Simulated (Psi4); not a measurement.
# BCl2F (dichlorofluoroborane): B3LYP/6-311G(d,p) (sweep point 6)

Aim: the energy change on altering one bond length of BCl2F (dichlorofluoroborane) at B3LYP/6-311G** (sweep point 6), from 2 runs. 

The calculation is run with Psi4 1.11.

## (1) The system as given

The species is BCl2F (4 atoms), meant as a singlet with charge 0. SMILES: `FB(Cl)Cl`. The coordinates come from a PBE0-D4/def2-TZVP relaxation.

Bond lengths: F1–B2 1.310 Å, B2–Cl3 1.739 Å, B2–Cl4 1.739 Å. Angles: F1–B2–Cl3 119.3°, F1–B2–Cl4 119.3°, Cl3–B2–Cl4 121.5°.

## (2) The energy at B3LYP/6-311G(d,p) (sweep point 6)

input.inp reads:

```
memory 1.6 GB

molecule geom {
  0 1
  F      0.114370    -1.165320    -0.781190
  B      0.007910    -0.080610    -0.054040
  Cl    -1.549540     0.373780     0.571420
  Cl     1.427260     0.872140     0.263810
  symmetry c1
}

set {
  basis                6-311G**
  reference            rks
  puream               true
  scf_type             pk
  dft_radial_points    99
  dft_spherical_points 590
}

e = energy("b3lyp")
```

On the command line:

```console
psi4 -n 1 input.inp input.out
```

input.out:

```text
[...]
  Running in c1 symmetry.
[...]
  Nuclear repulsion =  181.669072785720459
[...]
  Multiplicity = 1
[...]
  Nalpha       = 24
  Nbeta        = 24
[...]
    Number of basis functions: 88
[...]
   @RKS iter   1: -1045.25116488189678   -9.95071e-02   5.24913e-03 DIIS/ADIIS
[...]
   @RKS iter   8: -1045.31941968495971   -9.96852e-09   2.36413e-07 DIIS
[...]
    Orbital Energies [Eh]
    ---------------------
    Doubly Occupied:
       1A   -101.579156     2A   -101.579155     3A    -24.721610
       4A     -9.495262     5A     -9.495238     6A     -7.257274
       7A     -7.257273     8A     -7.251994     9A     -7.251994
      10A     -7.250167    11A     -7.250167    12A     -6.910991
      13A     -1.262681    14A     -0.889941    15A     -0.859764
      16A     -0.596046    17A     -0.521006    18A     -0.507251
      19A     -0.505676    20A     -0.414756    21A     -0.387728
      22A     -0.373789    23A     -0.357010    24A     -0.339346
[...]
  @RKS Final Energy: -1045.31941968495971
   => Energetics <=
    Nuclear Repulsion Energy =            181.6690727857204593
    One-Electron Energy =               -1804.5496345592528087
    Two-Electron Energy =                 634.8580316416176856
    DFT Exchange-Correlation Energy =     -57.2968895530449416
    Empirical Dispersion Energy =           0.0000000000000000
    VV10 Nonlocal Energy =                  0.0000000000000000
    Total Energy =                      -1045.3194196849597120
[...]
 Multipole Moments:
 ------------------------------------------------------------------------------------
     Multipole            Electronic (a.u.)      Nuclear  (a.u.)        Total (a.u.)
 ------------------------------------------------------------------------------------
 L = 1.  Multiply by 2.5417464519 to convert [e a0] to [Debye]
 Dipole X            :          0.0768279           -0.0786930           -0.0018651
 Dipole Y            :         -0.7828245            0.8018151            0.0189906
 Dipole Z            :         -0.5247868            0.5375133            0.0127266
 Magnitude           :                                                    0.0229366
[...]
```

Run time: 8.4 s. Hardware: 1 thread of Intel Xeon at 2.70GHz, shared host; peak memory 0.72 GiB.

## (3) The distorted shape

bcl2f.in reads:

```
memory 1600 mb

molecule system {
  0 1
  F     -0.595344    -1.641721    -0.940124
  B     -0.701804    -0.557011    -0.212974
  Cl    -2.259254    -0.102621     0.412486
  Cl     1.427260     0.872140     0.263810
  symmetry c1
}

set basis 6-311G**
set puream true
set scf_type pk
set dft_radial_points 99
set dft_spherical_points 590

energy('b3lyp')
print_variables()
```

On the command line:

```console
psi4 bcl2f.in bcl2f.out -n 1
```

bcl2f.out:

```text
[...]
  Running in c1 symmetry.
[...]
  Nuclear repulsion =  155.548784422842260
[...]
  Multiplicity = 1
[...]
  Nalpha       = 24
  Nbeta        = 24
[...]
    Number of basis functions: 88
[...]
   @RKS iter   1: -1045.10731190994193   -3.57472e-01   5.81575e-03 ADIIS/DIIS
[...]
   @RKS iter   9: -1045.22160353819208   -1.13586e-07   7.42303e-07 DIIS
[...]
    Orbital Energies [Eh]
    ---------------------
    Doubly Occupied:
       1A   -101.629275     2A   -101.539670     3A    -24.779105
       4A     -9.543659     5A     -9.448915     6A     -7.306340
       7A     -7.300187     8A     -7.298464     9A     -7.213622
      10A     -7.204473    11A     -7.204110    12A     -6.983116
      13A     -1.311911    14A     -0.916858    15A     -0.774149
      16A     -0.641742    17A     -0.558114    18A     -0.549435
      19A     -0.514588    20A     -0.412343    21A     -0.403303
      22A     -0.343764    23A     -0.303173    24A     -0.301588
[...]
  @RKS Final Energy: -1045.22160353819208
   => Energetics <=
    Nuclear Repulsion Energy =            155.5487844228422603
    One-Electron Energy =               -1751.8796953917981227
    Two-Electron Energy =                 608.2562362380657532
    DFT Exchange-Correlation Energy =     -57.1469288073019612
    Empirical Dispersion Energy =           0.0000000000000000
    VV10 Nonlocal Energy =                  0.0000000000000000
    Total Energy =                      -1045.2216035381920847
[...]
 Multipole Moments:
 ------------------------------------------------------------------------------------
     Multipole            Electronic (a.u.)      Nuclear  (a.u.)        Total (a.u.)
 ------------------------------------------------------------------------------------
 L = 1.  Multiply by 2.5417464519 to convert [e a0] to [Debye]
 Dipole X            :         -1.5232730            0.1972966           -1.3259765
 Dipole Y            :         -1.6829882            0.9870752           -0.6959130
 Dipole Z            :         -0.7701439            0.5993187           -0.1708252
 Magnitude           :                                                    1.5072126
[...]
```

Run time: 8.7 s. Hardware: 1 thread of Intel Xeon at 2.70GHz, shared host; peak memory 0.69 GiB.

## (4) Outcome

Level: B3LYP/6-311G** (sweep point 6).

```
                                                          quantity           value
                                         first shape: total energy  -1045.31942 Eh
                                        first shape: dipole moment          0.06 D
                                          first shape: HOMO energy        -9.23 eV
                                          first shape: LUMO energy        -1.24 eV
                                        first shape: HOMO–LUMO gap         7.99 eV
                                     distorted shape: total energy  -1045.22160 Eh
                                    distorted shape: dipole moment          3.83 D
                                      distorted shape: HOMO energy        -8.21 eV
                                      distorted shape: LUMO energy        -4.00 eV
                                    distorted shape: HOMO–LUMO gap         4.20 eV
energy change with the B2–Cl4 bond stretched from 1.739 to 2.608 Å        2.662 eV
```

What this shows: With the B2–Cl4 bond stretched from 1.739 to 2.608 Å the energy rises by 2.66 eV (257 kJ/mol). The first shape isn't relaxed at this level, so the change isn't measured from a minimum.
